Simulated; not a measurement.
# IrRu4: a trial structure relaxed, part 2 of 2

Aim: relax a trial structure of IrRu4 and see where it ends.

DFT PBE, scalar-relativistic, plane waves, PAW.

## (4) Full relaxation

Contents of input.yaml:

```yaml
crystal:
  lattice:
    - [2.726972, 0.0, 0.0]
    - [-1.363486, 2.361627, 0.0]
    - [0.0, 0.0, 21.5919263]
  atoms:
    - { symbol: Ru, position: [0.3333333, 0.6666667, 0.648259] }
    - { symbol: Ru, position: [0.3333333, 0.6666667, 0.851741] }
    - { symbol: Ru, position: [0.3333333, 0.6666667, 0.049783] }
    - { symbol: Ru, position: [0.3333333, 0.6666667, 0.450217] }
    - { symbol: Ru, position: [0.6666667, 0.3333333, 0.950217] }
    - { symbol: Ru, position: [0.6666667, 0.3333333, 0.148259] }
    - { symbol: Ru, position: [0.6666667, 0.3333333, 0.351741] }
    - { symbol: Ru, position: [0.6666667, 0.3333333, 0.549783] }
    - { symbol: Ir, position: [0.3333333, 0.6666667, 0.25] }
    - { symbol: Ir, position: [0.6666667, 0.3333333, 0.75] }
basis:
  ecutwfc: 420
kpoints:
  mp_grid: { grid: [18, 18, 2] }
hamiltonian:
  xc: pbe
scf:
  occupations: { method: gaussian, width: 0.1 }
output:
  forces: true
  stress: true
  eigenvalues: true
  write_density: true
  write_potential: true
  elf: true
  volumetric_format: npy
relax:
  adjacent_minimum: "off"
  f_tol: 0.01
  max_steps: 80
  cell: { stress_tol: 0.05 }
```

Started as:

```
$ dft run input.yaml --threads 4 --pin off --max-ram 8192MiB --backend cpu --events-out ev --progress --plain --runs-dir out
```

What it wrote:

```text
Warning: RAYON_NUM_THREADS=4 ignored (pool sized by the plan → 4); use --threads N
Engine: dft, x86_64-unknown-linux-gnu
Pseudopotentials: kind: paw
Pseudopotential: Ru, paw, valence charge 16, recommended cutoff 420 eV (normal), Ru.paw
Pseudopotential: Ir, paw, valence charge 17, recommended cutoff 420 eV (normal), Ir.paw
Functional definition: PBE
  parameter kappa = 0.804
  parameter beta = 0.06672455060314922
  exchange = pbe_x(kappa = kappa, mu = beta*pi^2/3)
  correlation = pbe_c(beta = beta)
Crystal: 10 atoms, lattice volume = 139.054 Å³
Basis set: ecut = 420 eV, 2731 PW (Γ), exchange–correlation on 40×40×300 points (8 copies of the dense FFT grid, shifted against one another)
Bands: 98, of which v1, the nominal top of the filled ones, is band 81 counted from 1 (80 counted from 0)
Symmetry: 24 space group operations
Space group: P63/mmc (ITA 194), of the structure as read, at distance tolerance 5.2e-5 Å
k-points: 74 of 648
Non-local potential: Ru, projectors of the file, l = 0: 3, l = 1: 2, l = 2: 2, l = 3: 1
Non-local potential: Ir, projectors of the file, l = 0: 3, l = 1: 2, l = 2: 2, l = 3: 1
PAW form: soft (Blöchl's): semilocal exchange-correlation on the pseudo side does not see the compensation charge
PAW one-centre angular grid: Ru, 590 points (default); XC on 64 Gauss nodes
PAW one-centre angular grid: Ir, 590 points (default); XC on 64 Gauss nodes
Initial density: superposition of atomic densities (neutral atoms: chi_scale 0, normalization atom), corrected by the library's trained network
Initial wavefunctions: pseudopotential atomic-orbital guess
Functional: x = pbe(κ = 0.804, μ = 0.2195149727645171), c = pbe(β = 0.06672455060314922)
SCF iter   1: F=—  HF=-70900.385339 eV  |F-HF|=—  |Δ(HF+E_count)|=         —  Δρ=8.86e-3  dr2=5.28e-1  ethr=1.77e-3  ⟨swp⟩=4.8  Hψ=22002  notcnv=0  defer=16
preconditioner: auto → Kerker (q_TF=auto, 2.799 Å⁻¹)  [metal: Δε(μ)=0.018 eV  Ē_g=5.356 eV  σ=0.100 eV  W_gap=0.10  n_scr=48 (ndim 8)  ℏωp=28.5 eV  f_vac=0.000  D(μ)=6.74/eV (n_scr^D=74)]
SCF iter   2: F=—  HF=-70900.393623 eV  |F-HF|=—  |Δ(HF+E_count)|=   8.28e-3  Δρ=5.09e-3  dr2=2.10e-1  ethr=3.26e-4  ⟨swp⟩=1.0  Hψ=8362  notcnv=0  defer=27
SCF iter   3: F=—  HF=-70900.393896 eV  |F-HF|=—  |Δ(HF+E_count)|=   2.73e-4  Δρ=6.67e-4  dr2=6.93e-3  ethr=1.30e-4  ⟨swp⟩=1.3  Hψ=6732  notcnv=0  defer=27
SCF iter   4: F=—  HF=-70900.393461 eV  |F-HF|=—  |Δ(HF+E_count)|=   4.35e-4  Δρ=2.44e-4  dr2=6.35e-4  ethr=4.28e-6  ⟨swp⟩=1.2  Hψ=6789  notcnv=0  defer=27
SCF iter   5: F=—  HF=-70900.393447 eV  |F-HF|=—  |Δ(HF+E_count)|=   1.47e-5  Δρ=8.56e-5  dr2=9.13e-6  ethr=3.92e-7  ⟨swp⟩=1.8  Hψ=8275  notcnv=0  defer=27
SCF iter   6: F=—  HF=-70900.393376 eV  |F-HF|=—  |Δ(HF+E_count)|=   7.04e-5  Δρ=2.33e-5  dr2=7.86e-7  ethr=5.64e-9  ⟨swp⟩=2.0  Hψ=12807  notcnv=0  defer=27
SCF iter   7: F=-70900.393376 eV  HF=-70900.393376 eV  |F-HF|=1.12e-8  |Δ(HF+E_count)|=   5.31e-8  Δρ=5.41e-6  dr2=3.84e-8  ethr=6.17e-11  ⟨swp⟩=10.9  Hψ=44855  notcnv=0
SCF 1 converged in 7 iterations: F = -70900.393376 eV  dr2 = 3.84e-8
relax step   1: F+E_penalty+E_count = -70900.39337622 eV  Δ(F+E_penalty+E_count) = +0.000e0 eV  max|allowed force component| = 9.820e-3 eV/Å  Δτ_max = 0.0000 Å  P = +0.031 GPa  Ω = 139.054 Å³  (7 SCF iters, dr2 threshold 1.00e-7 eV, accepted)
Initial density: handed on by an earlier stage of this run
Initial wavefunctions: pseudopotential atomic-orbital guess (no wavefunctions were taken with the density)
iter 1 solved again at ethr=4.10e-8 eV; its pass at ethr=3.10e-3 eV (dr2=6.63e-5 eV) is discarded
SCF iter   1: F=—  HF=-70900.393447 eV  |F-HF|=—  |Δ(HF+E_count)|=         —  Δρ=5.56e-6  dr2=4.19e-8  ethr=4.10e-8  ⟨swp⟩=3.1  Hψ=42470  notcnv=0
preconditioner: auto → Kerker (q_TF=auto, 2.799 Å⁻¹)  [metal: Δε(μ)=0.026 eV  Ē_g=5.356 eV  σ=0.100 eV  W_gap=0.14  n_scr=48 (ndim 8)  ℏωp=28.5 eV  f_vac=0.000  D(μ)=6.58/eV (n_scr^D=74)]
SCF iter   2: F=—  HF=-70900.393376 eV  |F-HF|=—  |Δ(HF+E_count)|=   7.10e-5  Δρ=3.64e-6  dr2=1.79e-8  ethr=2.59e-11  ⟨swp⟩=2.9  Hψ=13862  notcnv=0
SCF iter   3: F=—  HF=-70900.393376 eV  |F-HF|=—  |Δ(HF+E_count)|=  8.88e-10  Δρ=1.03e-6  dr2=1.25e-9  ethr=1.10e-11  ⟨swp⟩=2.2  Hψ=9245  notcnv=0
SCF iter   4: F=—  HF=-70900.393376 eV  |F-HF|=—  |Δ(HF+E_count)|=  1.89e-10  Δρ=3.05e-7  dr2=1.57e-10  ethr=1.00e-12  ⟨swp⟩=2.3  Hψ=10175  notcnv=0
iter 5 did not close the SCF: its close was put off for the readings that it lacked (scf_convergence_deferred on its scf_iter line)
SCF iter   5: F=-70900.393376 eV  HF=-70900.393376 eV  |F-HF|=2.91e-11  |Δ(HF+E_count)|=  1.46e-11  Δρ=7.82e-8  dr2=3.74e-11  ethr=1.00e-12  ⟨swp⟩=1.0  Hψ=7252  notcnv=0
iter 6 did not close the SCF: its close was put off for the readings that it lacked (scf_convergence_deferred on its scf_iter line)
SCF iter   6: F=-70900.393376 eV  HF=-70900.393376 eV  |F-HF|=0.00e0  |Δ(HF+E_count)|=  1.46e-11  Δρ=5.60e-8  dr2=6.64e-12  ethr=1.00e-12  ⟨swp⟩=1.0  Hψ=7252  notcnv=0
iter 7 did not close the SCF: its close was put off for the readings that it lacked (scf_convergence_deferred on its scf_iter line)
SCF iter   7: F=-70900.393376 eV  HF=-70900.393376 eV  |F-HF|=0.00e0  |Δ(HF+E_count)|=  1.46e-11  Δρ=2.29e-8  dr2=1.17e-12  ethr=1.00e-12  ⟨swp⟩=1.0  Hψ=7252  notcnv=0
iter 8 did not close the SCF: its close was put off for the readings that it lacked (scf_convergence_deferred on its scf_iter line)
SCF iter   8: F=-70900.393376 eV  HF=-70900.393376 eV  |F-HF|=1.46e-11  |Δ(HF+E_count)|=  1.46e-11  Δρ=9.57e-9  dr2=1.42e-13  ethr=1.00e-12  ⟨swp⟩=1.0  Hψ=7252  notcnv=0
SCF iter   9: F=-70900.393376 eV  HF=-70900.393376 eV  |F-HF|=0.00e0  |Δ(HF+E_count)|=  1.46e-11  Δρ=8.57e-10  dr2=2.61e-15  ethr=1.00e-12  ⟨swp⟩=2.0  Hψ=20687  notcnv=0
SCF 2 converged in 9 iterations: F = -70900.393376 eV  dr2 = 2.61e-15
relax step   2: F+E_penalty+E_count = -70900.39337623 eV  Δ(F+E_penalty+E_count) = -9.692e-9 eV  max|allowed force component| = 9.812e-3 eV/Å  Δτ_max = 0.0000 Å  P = +0.031 GPa  Ω = 139.054 Å³  stress off target by 4.32e-2 GPa  SCF on the basis re-selected at this cell (its energy is not comparable with the rows above)  (9 SCF iters)
basis re-selected at this cell: Δ(F+E_penalty+E_count) = -9.692e-9 eV, ΔP = -0.000 GPa vs the last step (what re-selecting the basis moved, of the pressure what is left beyond the Pulay correction that the steps carried, after the strain that the cell walked since its last selection, with what the two solves' SCF thresholds leave and, on support functions, any second-order correction that the steps lacked; it is no measure of the basis error at this ecutwfc). This SCF's stress stands 4.32e-2 GPa from its target on what of the cell is left free (relax.cell.stress_tol is 5.00e-2 GPa) and its largest allowed force component is 9.81e-3 eV/Å (relax.f_tol is 1.00e-2 eV/Å): within both
SCF converged after 9 iterations
Free energy (F): -70900.393376 eV
Harris-Foulkes:  -70900.393376 eV  (|F-HF|=0.00e0)
Internal energy: -70900.360467 eV  (E = F + TS)
E sigma→0 (E₀):  -70900.376922 eV
Entropy (-TS):   -0.032909 eV (-3.291 meV/atom)
Fermi energy:    23.600661 eV
--- Per-component energies (eV) ---
  E_band       = -657.737876
  E_kinetic    = 5354.235544
  E_local      = -12359.613951  (includes V_loc(G=0)·N_el)
  E_nonlocal   = 2888.340970
  E_hartree    = 4103.971711
  E_xc         = -2059.638435
  E_vxc        = -2513.130319  (∫ρ·V_xc dr)
  E_paw        = -46131.670274  (= ΣΔE_a)
  E_vpaw       = -2235.512174  (= ΣTr[D̂ρ^β])
  E_aug_tail   = -0.001366  (compensation charges beyond the density's cutoff)
  E_ewald      = -22695.984667
  E_smearing   = -0.032909  (= −TS)
  E_closure    = -0.000000  (closes the sum)
  Σ components = -70900.393376   (vs F -70900.393376, Δ=0.00e0)
--- Forces (eV/Å), atoms counted from 1 ---
  atom   1  Ru    -0.00000000     0.00000000     0.00418124
  atom   2  Ru    -0.00000000     0.00000000    -0.00418124
  atom   3  Ru     0.00000000     0.00000000    -0.00981240
  atom   4  Ru     0.00000000     0.00000000     0.00981240
  atom   5  Ru    -0.00000000    -0.00000000     0.00981240
  atom   6  Ru     0.00000000    -0.00000000     0.00418124
  atom   7  Ru     0.00000000    -0.00000000    -0.00418124
  atom   8  Ru     0.00000000    -0.00000000    -0.00981240
  atom   9  Ir    -0.00000000     0.00000000     0.00000000
  atom  10  Ir     0.00000000    -0.00000000    -0.00000000
  max |Σ_I F_I| component: 2.31e-17 eV/Å
--- Stress (GPa, compression-positive) ---
        0.043229       0.000000      -0.000000
        0.000000       0.043229      -0.000000
       -0.000000      -0.000000       0.005729
  P = ⅓ Tr σ = 0.0307 GPa (0.307 kbar)
--- Band table (eV; the first three rows and the last of 74) ---
  k-point 0: bands = ["-69.1991", "-69.1991", "-49.5708", "-49.5707", "-49.5375", "-49.5372", "-49.4660", "-49.4658", "-49.4035", "-49.4034", "-26.0933", "-26.0933", "-25.7790", "-25.7790", "-25.7790", "-25.7790", "-19.9648", "-19.9578", "-19.7231", "-19.7068", "-19.3585", "-19.3433", "-19.1521", "-19.1521", "-19.1519", "-19.1519", "-19.1245", "-19.1245", "-19.1241", "-19.1241", "-19.0625", "-19.0625", "-19.0623", "-19.0623", "-19.0589", "-19.0531", "-19.0084", "-19.0084", "-19.0083", "-19.0083", "14.2327", "14.2799", "16.0401", "16.2607", "16.8604", "17.0077", "17.2775", "17.5547", "17.5675", "17.6718", "20.0200", "20.0200", "20.0294", "20.0294", "20.0506", "20.2970", "20.6220", "20.6349", "20.6349", "20.7186", "20.7186", "20.8640", "20.8640", "20.8827", "20.8827", "20.9275", "20.9275", "20.9723", "21.1077", "21.1471", "21.2100", "21.2100", "21.3079", "21.4008", "21.4008", "21.5373", "21.5373", "21.9443", "21.9443", "22.3963", "22.3963", "22.5945", "22.5945", "22.9580", "23.3955", "23.3955", "23.3979", "23.5082", "23.5082", "24.1187", "24.1187", "24.3295", "24.3295", "24.4779", "24.4779", "24.5132", "24.6205", "24.6205"]
  k-point 1: bands = ["-69.1991", "-69.1991", "-49.5708", "-49.5708", "-49.5374", "-49.5374", "-49.4659", "-49.4659", "-49.4035", "-49.4035", "-26.0933", "-26.0933", "-25.7790", "-25.7790", "-25.7790", "-25.7790", "-19.9614", "-19.9614", "-19.7150", "-19.7150", "-19.3509", "-19.3509", "-19.1520", "-19.1520", "-19.1520", "-19.1520", "-19.1243", "-19.1243", "-19.1243", "-19.1243", "-19.0624", "-19.0624", "-19.0624", "-19.0624", "-19.0560", "-19.0560", "-19.0084", "-19.0084", "-19.0084", "-19.0084", "14.2556", "14.2556", "16.1460", "16.1460", "16.9038", "16.9038", "17.4707", "17.4707", "17.6021", "17.6021", "20.0246", "20.0246", "20.0246", "20.0246", "20.1560", "20.1560", "20.6721", "20.6721", "20.6721", "20.6721", "20.7279", "20.7279", "20.8555", "20.8555", "20.8555", "20.8555", "21.0709", "21.0709", "21.0709", "21.0709", "21.0822", "21.0822", "21.4866", "21.4866", "21.4866", "21.4866", "22.0855", "22.0855", "22.1035", "22.1035", "22.1035", "22.1035", "22.9739", "22.9739", "22.9739", "22.9739", "23.8774", "23.8774", "23.8774", "23.8774", "24.1314", "24.1314", "24.4307", "24.4307", "24.4307", "24.4307", "24.6408", "24.6408"]
  k-point 2: bands = ["-69.1979", "-69.1979", "-49.5669", "-49.5668", "-49.5342", "-49.5339", "-49.4635", "-49.4633", "-49.4017", "-49.4016", "-26.0908", "-26.0908", "-25.7969", "-25.7969", "-25.7833", "-25.7833", "-19.9566", "-19.9500", "-19.7203", "-19.7048", "-19.3653", "-19.3507", "-19.1734", "-19.1734", "-19.1589", "-19.1586", "-19.1401", "-19.1397", "-19.1302", "-19.1298", "-19.0986", "-19.0956", "-19.0669", "-19.0666", "-19.0436", "-19.0410", "-19.0272", "-19.0269", "-19.0116", "-19.0115", "14.3525", "14.3988", "16.1457", "16.3693", "16.9573", "17.1036", "17.3653", "17.6495", "17.6590", "17.7765", "19.9177", "19.9201", "20.0131", "20.1098", "20.1198", "20.2278", "20.3934", "20.4975", "20.6435", "20.6996", "20.7397", "20.7638", "20.7731", "20.7812", "20.9354", "20.9665", "20.9999", "21.0032", "21.0435", "21.2606", "21.2880", "21.2883", "21.3028", "21.3188", "21.4752", "21.5189", "21.6175", "21.8343", "21.8761", "22.3655", "22.3713", "22.5413", "22.5508", "22.6432", "22.9956", "23.3763", "23.4352", "23.4766", "23.4832", "23.5338", "24.1227", "24.3122", "24.3284", "24.4606", "24.5043", "24.6590", "24.6904", "24.9861"]
  k-point 73: bands = ["-69.1528", "-69.1528", "-49.4038", "-49.4038", "-49.4038", "-49.4038", "-49.3685", "-49.3685", "-49.3685", "-49.3685", "-26.1862", "-26.1862", "-26.1804", "-26.1804", "-25.9988", "-25.9988", "-19.7668", "-19.7668", "-19.7644", "-19.7644", "-19.7040", "-19.7040", "-19.6363", "-19.6363", "-19.6319", "-19.6319", "-19.6310", "-19.6310", "-19.5092", "-19.5092", "-19.4078", "-19.4078", "-19.3687", "-19.3687", "-19.3637", "-19.3637", "-19.1969", "-19.1969", "-19.1952", "-19.1952", "17.8085", "17.8085", "18.4401", "18.4401", "18.4836", "18.4836", "18.4887", "18.4887", "18.6592", "18.6592", "19.0853", "19.0853", "19.0937", "19.0937", "19.1305", "19.1305", "19.5100", "19.5100", "19.8167", "19.8167", "20.3338", "20.3338", "20.4085", "20.4085", "20.6074", "20.6074", "20.8063", "20.8063", "20.8253", "20.8253", "21.8465", "21.8465", "22.2524", "22.2524", "22.4318", "22.4318", "23.1881", "23.1881", "24.1647", "24.1647", "24.3880", "24.3880", "24.5599", "24.5599", "24.5611", "24.5611", "24.6493", "24.6493", "24.6546", "24.6546", "29.1638", "29.1638", "30.4691", "30.4691", "30.5281", "30.5281", "30.9814", "30.9814"]
--- Relaxed structure (1 steps of the walk, 1 accepted, 1 SCFs on fresh bases) ---
  F+E_penalty+E_count = -70900.39337623 eV   max|allowed force component| = 9.812e-3 eV/Å   (the final SCF, on the basis selected at the relaxed cell)
  cell:  # Å, volume = 139.0540 Å³
    - [2.7269719841754885, 0.0, 0.0]
    - [-1.3634859920877442, 2.361627013704429, 0.0]
    - [0.0, 0.0, 21.5919263]
  atoms:
    - { symbol: Ru, position: [0.3333333333333333, 0.6666666666666666, 0.648259] }
    - { symbol: Ru, position: [0.3333333333333333, 0.6666666666666666, 0.8517410000000001] }
    - { symbol: Ru, position: [0.3333333333333333, 0.6666666666666666, 0.049782999999999994] }
    - { symbol: Ru, position: [0.3333333333333333, 0.6666666666666666, 0.45021700000000003] }
    - { symbol: Ru, position: [0.6666666666666666, 0.3333333333333333, 0.950217] }
    - { symbol: Ru, position: [0.6666666666666666, 0.3333333333333333, 0.148259] }
    - { symbol: Ru, position: [0.6666666666666666, 0.3333333333333333, 0.351741] }
    - { symbol: Ru, position: [0.6666666666666666, 0.3333333333333333, 0.549783] }
    - { symbol: Ir, position: [0.3333333333333333, 0.6666666666666666, 0.25] }
    - { symbol: Ir, position: [0.6666666666666666, 0.3333333333333333, 0.75] }
```

Wall time 22 s (4 threads of Intel Xeon Platinum 8488C (Sapphire Rapids), shared host); peak memory 1.1 GiB.

The steps of the relaxation:

```
step  E - E(step 1) (eV/cell)  largest force component (eV/Å)  pressure (GPa)  volume (Å³)
   1                   0.0000                          0.0098            0.03       139.05
   2                   0.0000                          0.0098            0.03       139.05
```

Step 1 is the start. Step 2 repeats the geometry before it on a plane-wave basis chosen anew for that cell, so its energy need not be comparable with the rows above.

|  | before | after | change |
| --- | --- | --- | --- |
| a (Å) | 2.727 | 2.727 | 0.0 % |
| b (Å) | 2.727 | 2.727 | 0.0 % |
| c (Å) | 21.592 | 21.592 | 0.0 % |
| volume (Å³/atom) | 13.91 | 13.91 | 0.0 % |
| shortest distance (Å) | 2.646 | 2.646 | 0.0 % |
| space group (0.01 Å) | P6_3/mmc | P6_3/mmc | same |

The run keeps the 24 symmetry operations of the start, so it could not have lowered the symmetry.

Density in a lattice plane of the grid's cell (edges 2.73 and 21.59 Å, at 0.333 of the third edge), which holds Ru and Ir.

Values in e/Å³, 12 rows by 6 columns:
```
0.43 0.30 0.44 1.37 2.58 1.39
0.71 1.23 0.77 0.36 0.29 0.36
1.20 0.46 1.33 7.01 8.98 6.82
0.71 1.23 0.77 0.36 0.29 0.36
0.43 0.30 0.44 1.37 2.58 1.39
0.33 0.30 0.34 0.44 0.52 0.44
0.43 0.52 0.44 0.35 0.32 0.34
0.71 0.33 0.78 4.55 7.77 4.53
1.20 2.20 1.32 0.48 0.34 0.47
0.71 0.33 0.78 4.55 7.77 4.53
0.43 0.52 0.44 0.35 0.32 0.34
0.33 0.30 0.34 0.44 0.52 0.44
```
Columns run along the first of these edges and rows up along the second, over one cell in 6 and 12 even steps from the bottom left corner. Atoms in the plane (fractional): Ru at (0.67, 0.95), Ru at (0.67, 0.15), Ru at (0.67, 0.35), Ru at (0.67, 0.55), Ir at (0.67, 0.75).

ELF in the same plane.

Values, 12 rows by 6 columns:
```
0.24 0.30 0.24 0.40 0.54 0.40
0.27 0.37 0.29 0.25 0.30 0.25
0.36 0.35 0.38 0.67 0.35 0.65
0.27 0.37 0.29 0.25 0.30 0.25
0.24 0.30 0.24 0.40 0.54 0.40
0.30 0.26 0.29 0.25 0.22 0.25
0.24 0.21 0.24 0.32 0.31 0.32
0.27 0.28 0.29 0.66 0.64 0.64
0.36 0.49 0.38 0.27 0.30 0.28
0.27 0.28 0.29 0.66 0.64 0.64
0.24 0.21 0.24 0.32 0.31 0.32
0.30 0.26 0.29 0.25 0.22 0.25
```
Columns run along the first of these edges and rows up along the second, over one cell in 6 and 12 even steps from the bottom left corner. Atoms in the plane (fractional): Ru at (0.67, 0.95), Ru at (0.67, 0.15), Ru at (0.67, 0.35), Ru at (0.67, 0.55), Ir at (0.67, 0.75).

Both are smooth fields of the valence electrons: close to the nuclei they are not physical.

## (5) The same system, input altered

Edit input.yaml of step 4 so:

```diff
@@ -22,12 +22,10 @@
   xc: pbe
+  hubbard: { sites: [{ species: Ir, l: f, u_eff: 30.0 }] }
 scf:
   occupations: { method: gaussian, width: 0.1 }
+  max_iter: 60
 output:
   forces: true
+  eigenvalues: true
   stress: true
-  eigenvalues: true
-  write_density: true
-  write_potential: true
-  elf: true
-  volumetric_format: npy
 relax:
```

Started as:

```
$ dft run input.yaml --threads 4 --pin off --max-ram 8192MiB --backend cpu --events-out ev --progress --plain --runs-dir out
```

What it wrote:

```text
Error: inconsistent input (hamiltonian.hubbard.sites[].l, hamiltonian.hubbard.sites[].shell): hamiltonian.hubbard: the Ir pseudopotential carries no l=3 pseudo-atomic shell — pick an l its table provides
```

It took 0.09 s on 4 threads of Intel Xeon Platinum 8488C (Sapphire Rapids), shared host; peak memory 0.11 GiB.

## (6) Diagnosis

The run ended at the input check. It says: «inconsistent input (hamiltonian.hubbard.sites[].l, hamiltonian.hubbard.sites[].shell): hamiltonian.hubbard: the Ir pseudopotential carries no l=3 pseudo-atomic shell — pick an l its table provides»

In the input, hamiltonian.hubbard.sites is [{species: Ir, l: f, u_eff: 30.0}]. The Hubbard term names a species or shell that the system's potentials don't have.

What to do: delete hamiltonian.hubbard.sites.

## (7) Results

What follows sums up all 2 parts.

| quantity | value |
| --- | --- |
| symmetry at the end (tolerance 0.05 Å) | space group P6_3/mmc (No. 194) |
| conventional cell | a = 2.727 Å, b = 2.727 Å, c = 21.592 Å, α = 90.00°, β = 90.00°, γ = 120.00° |
| volume | 13.91 Å³/atom |
| energy over the elements | -0.02 eV/atom |
| gap on the mesh | none (metal) |

**Reading.** The space group P6_3/mmc (No. 194) is kept, at nearly the size of the first guess. The formation energy of this structure is too near zero to say whether it is bound against the elements. No finished test with a distortion of lower symmetry is shown, so the end may be a saddle point. The runs treat Ir without spin-orbit coupling. Other magnetic orders were not searched.
